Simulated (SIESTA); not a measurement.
The system is HfGe.

```xyz
2
Lattice="3.5008 0.0000 0.0000 0.0000 3.5008 0.0000 0.0000 0.0000 3.5008" Properties=species:S:1:pos:R:3 pbc="T T T"
Hf    0.0000    0.0000    0.0000
Ge    1.7504    1.7504    1.7504
```

The cell was built by a generator and needn't be a form met in nature.

| Property | Result |
| --- | --- |
| Program | SIESTA 5.4.2 |
| Task | relaxation of cell and atoms |
| Functional | LDA |
| Potentials or basis | PseudoDojo 0.4 standard (LDA files) |
| Basis | DZ (energy shift 0.01 Ry) |
| Grid cutoff | 1200 Ry |
| Energy shift | 0.01 Ry |
| k mesh | 6 × 6 × 6 |
| Occupations | fermi-dirac, width 0.05 eV |
| Spin | no spin polarisation |

At the start: pressure -21.3 GPa; volume 21.45 Å³/atom.

Task: How do energy, volume and symmetry change on relaxing?

Result: Over 10 steps the energy falls by 323.6 meV/atom and the volume is 17.42 Å³/atom (-18.8 %); space group Pm-3m (No. 221, to 0.05 Å).

Step by step:
```
step  energy change (eV)  largest force (eV/Å)  pressure (GPa)  volume (Å³)
   1              0.0000                0.0000          -21.31        42.91
   2             -0.0789                0.0000          -20.45        42.30
   3             -0.5693                0.0000           12.10        32.59
   4             -0.5773                0.0000           -8.93        37.16
   5             -0.6237                0.0000            6.34        33.55
   6             -0.6374                0.0000           -3.52        35.65
   7             -0.6458                0.0000            1.55        34.49
   8             -0.6469                0.0000           -0.59        34.96
   9             -0.6472                0.0000            0.13        34.80
  10             -0.6472                0.0000           -0.03        34.83
```

Final structure:
```
Hf Ge
1.0
     3.26587    0.00000    0.00000
     0.00000    3.26587    0.00000
     0.00000    0.00000    3.26587
Hf Ge
1 1
Direct
  0.00000 0.00000 0.00000
  0.50000 0.50000 0.50000
```

Caveat: the basis has no polarisation orbitals; semicore shells carry a single zeta, which can move pressures by several GPa and volumes by a few percent; the volume moved by over 15 %; the basis of atomic orbitals isn't converged, which shifts pressures, moduli and gaps.

Timing: the LDA cell relaxation behind this (2 atoms in its input) took 4.3 min (wall time) on one thread of Arm Neoverse V1. Command: `siesta < HfGe.fdf > HfGe.out 2>&1`. The host was shared with other jobs, which can slow a run.
